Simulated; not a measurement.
**wB97X/6-31G(d) (spherical functions) run of C5H12O (2-pentanol)**

What is the electronic atomisation energy of C5H12O (2-pentanol) at wB97X/6-31G* (spherical functions)? 

The calculation is run with an electronic-structure code.

37 further runs of the same task are left out: 37 set aside as unsound or not needed. Runs told in other sessions of the task aren't counted.

### 1 The structure to begin with

C5H12O has 18 atoms, charge 0, and is taken as a singlet. As SMILES, `CCCC(C)O`. Geometry: relaxed at PBE0-D4/def2-TZVP. This is one conformer, not always the lowest.

Some bond lengths: C1–C2 1.519 Å, C2–C3 1.520 Å, C3–C4 1.522 Å, C4–C5 1.511 Å, C4–O6 1.419 Å, C1–H7 1.092 Å, C1–H8 1.094 Å, C1–H9 1.094 Å, C2–H10 1.097 Å, C2–H11 1.094 Å, C3–H12 1.096 Å, C3–H13 1.099 Å, C4–H14 1.102 Å, C5–H15 1.091 Å, C5–H16 1.093 Å, C5–H17 1.091 Å. Some angles: C1–C2–C3 112.6°, C2–C3–C4 114.7°, C3–C4–C5 113.4°, C3–C4–O6 110.8°, C5–C4–O6 106.3°, C1–C2–H10 109.6°, C1–C2–H11 109.3°, C3–C2–H10 109.3°, C3–C2–H11 109.7°, C2–C1–H7 111.6°.

### 2 A single-point energy at wB97X/6-31G(d) (spherical functions)

File input.yaml:

```yaml
crystal:
  periodic: [false, false, false]
  atoms:
    - symbol: C
      position_ang: [-1.011260, 2.323560, 0.036870]
    - symbol: C
      position_ang: [-0.663540, 0.913840, 0.483510]
    - symbol: C
      position_ang: [0.408210, 0.274130, -0.384150]
    - symbol: C
      position_ang: [0.886710, -1.087800, 0.096660]
    - symbol: C
      position_ang: [-0.189550, -2.148180, 0.063310]
    - symbol: O
      position_ang: [1.943270, -1.567700, -0.720790]
    - symbol: H
      position_ang: [-1.787470, 2.764130, 0.666550]
    - symbol: H
      position_ang: [-0.136280, 2.978190, 0.080190]
    - symbol: H
      position_ang: [-1.375750, 2.330480, -0.994100]
    - symbol: H
      position_ang: [-0.323400, 0.931770, 1.525780]
    - symbol: H
      position_ang: [-1.566830, 0.296130, 0.468850]
    - symbol: H
      position_ang: [0.050000, 0.171700, -1.415380]
    - symbol: H
      position_ang: [1.275450, 0.948070, -0.423340]
    - symbol: H
      position_ang: [1.244420, -0.982250, 1.134110]
    - symbol: H
      position_ang: [0.228800, -3.112940, 0.354670]
    - symbol: H
      position_ang: [-0.595470, -2.242090, -0.947390]
    - symbol: H
      position_ang: [-1.004250, -1.906330, 0.747590]
    - symbol: H
      position_ang: [2.616940, -0.884720, -0.772930]
basis:
  gaussian:
    orbitals: 6-31G_st_-spherical.json
hamiltonian:
  xc: {name: wB97X}
accuracy: high
output: {orbitals: {seedname: orbitals}}
```

The basis set 6-31G* is read from a file made from the Basis Set Exchange's data (not shown).

Started as:

```console
$ dft run input.yaml --threads 1 --pin off --max-ram 3480MiB --events-out events.jsonl --progress --plain --runs-dir runs
```

Standard output:

```text
Warning: RAYON_NUM_THREADS=1 ignored (pool sized by the plan → 1); use --threads N
Functional definition: wB97X
  name "wB97X"
  parameter omega = 0.3/bohr
  parameter cx = 0.157706
  parameter cx1 = 0.726479
  parameter cx2 = 1.04760
  parameter cx3 = -5.70635
  parameter cx4 = 13.2794
  parameter css1 = -4.33879
  parameter css2 = 18.2308
  parameter css3 = -31.7430
  parameter css4 = 17.2901
  parameter cos1 = 2.37031
  parameter cos2 = -11.3995
  parameter cos3 = 6.58405
  parameter cos4 = -3.78132
  exchange = spin_sum(e_x_unif_sr(omega)*poly(b97_u_x, 1 - cx, cx1, cx2, cx3, cx4)) + cx*exact_x_sr(omega)
      + exact_x_lr(omega)
  correlation = spin_sum(e_c_pw_same_spin*poly(b97_u_same, 1, css1, css2, css3, css4))
      + integral(e_c_pw_opposite_spin*poly(b97_u_opposite, 1, cos1, cos2, cos3, cos4))
2812 factors; integrals over basis functions are off by at most 1.0e-8 eV
462 factors; integrals over basis functions are off by at most 1.8e-9 eV
mean field evaluation 1: about -7421.3420 eV, gradient 4.6e1 eV
mean field evaluation 2: about -7423.2560 eV, gradient 3.8e1 eV
mean field evaluation 4: about -7425.8265 eV, gradient 1.7e0 eV
mean field evaluation 8: about -7426.1265 eV, gradient 1.1e-1 eV
mean field evaluation 16: about -7426.1265 eV, gradient 3.5e-5 eV
mean field -7426.12654814 eV, -272.9051170349 hartree, gradient 2.3e-8 eV, S^2 0.000000; 0 other end points of the search recorded, 0 dependent functions left out
reference -7426.12654552 eV, -272.9051169383 hartree; 25, 25 occupied and 83, 83 virtual orbitals, 2812 factors
Total energy: -7426.12654552 eV, -272.9051169383 hartree
```

It took 59 s on 1 thread of Intel Xeon Platinum 8259CL at 2.50GHz (Skylake/Cascade Lake), shared host; peak memory 0.82 GiB.

### 3 The C atom

File in.yaml:

```yaml
crystal:
  periodic: [false, false, false]
  atoms:
    - {symbol: C, position_ang: [0.000000, 0.000000, 0.000000]}
basis:
  gaussian: {orbitals: 6-31G_st_-spherical.json}
magnetization: {spin_polarized: true, initial_magnetization: 2}
hamiltonian: {xc: {name: wB97X}}
accuracy: high
```

The basis set 6-31G* is read from a file made from the Basis Set Exchange's data (not shown).

Run the same way, it converges to -37.83308 Eh (log not shown).

### 4 The H atom

File job.yaml:

```yaml
basis:
  gaussian:
    orbitals: "6-31G*"
crystal:
  periodic: [false, false, false]
  atoms:
    - {symbol: H, position_ang: [0.000000, 0.000000, 0.000000]}
magnetization:
  spin_polarized: true
  initial_magnetization: 1
hamiltonian:
  xc: {name: wB97X}
accuracy: high
```

Run the same way, it converges to -0.49932 Eh (log not shown).

### 5 The O atom, same level

File molecule.yaml:

```yaml
crystal:
  periodic: [false, false, false]
  atoms:
    - {symbol: O, position_ang: [0.000000, 0.000000, 0.000000]}
basis:
  gaussian:
    orbitals: 6-31G_st_-spherical.json
magnetization:
  spin_polarized: true
  initial_magnetization: 2
hamiltonian:
  xc: {name: wB97X}
accuracy: high
```

The basis set 6-31G* is read from a file made from the Basis Set Exchange's data (not shown).

Started as:

```console
$ dft run molecule.yaml --threads 1 --pin off --max-ram 3480MiB --events-out events.jsonl --progress --plain --runs-dir runs
```

Standard output, shortened:

```text
Warning: RAYON_NUM_THREADS=1 ignored (pool sized by the plan → 1); use --threads N
[... 2 set-up lines as earlier in the session ...]
[...]
      + exact_x_lr(omega)
[...]
      + integral(e_c_pw_opposite_spin*poly(b97_u_opposite, 1, cos1, cos2, cos3, cos4))
96 factors; integrals over basis functions are off by at most 1.4e-9 eV
51 factors; integrals over basis functions are off by at most 1.6e-9 eV
[...]
mean field -2041.98227275 eV, -75.0414644181 hartree, gradient 3.4e-8 eV, S^2 2.003205; 0 other end points of the search recorded, 0 dependent functions left out
reference -2041.98227236 eV, -75.0414644041 hartree; 5, 3 occupied and 9, 11 virtual orbitals, 96 factors
Total energy: -2041.98227236 eV, -75.0414644041 hartree
```

Wall time 1.5 s (1 thread of Intel Xeon Platinum 8259CL at 2.50GHz (Skylake/Cascade Lake), shared host); peak memory 0.15 GiB.

### 6 Outcome

At wB97X/6-31G* (spherical functions):

```
                     quantity          value
       molecule: total energy  -272.90512 Eh
        molecule: HOMO energy       -9.80 eV
        molecule: LUMO energy        4.75 eV
      molecule: HOMO–LUMO gap       14.55 eV
         C atom: total energy   -37.83308 Eh
                 C atom: ⟨S²⟩          2.004
         H atom: total energy    -0.49932 Eh
                 H atom: ⟨S²⟩          0.750
         O atom: total energy   -75.04146 Eh
                 O atom: ⟨S²⟩          2.003
electronic atomisation energy      73.645 eV
```

**Reading.** Taking the molecule apart into free atoms costs 73.64 eV (7106 kJ/mol), before zero-point energy and without spin-orbit coupling.
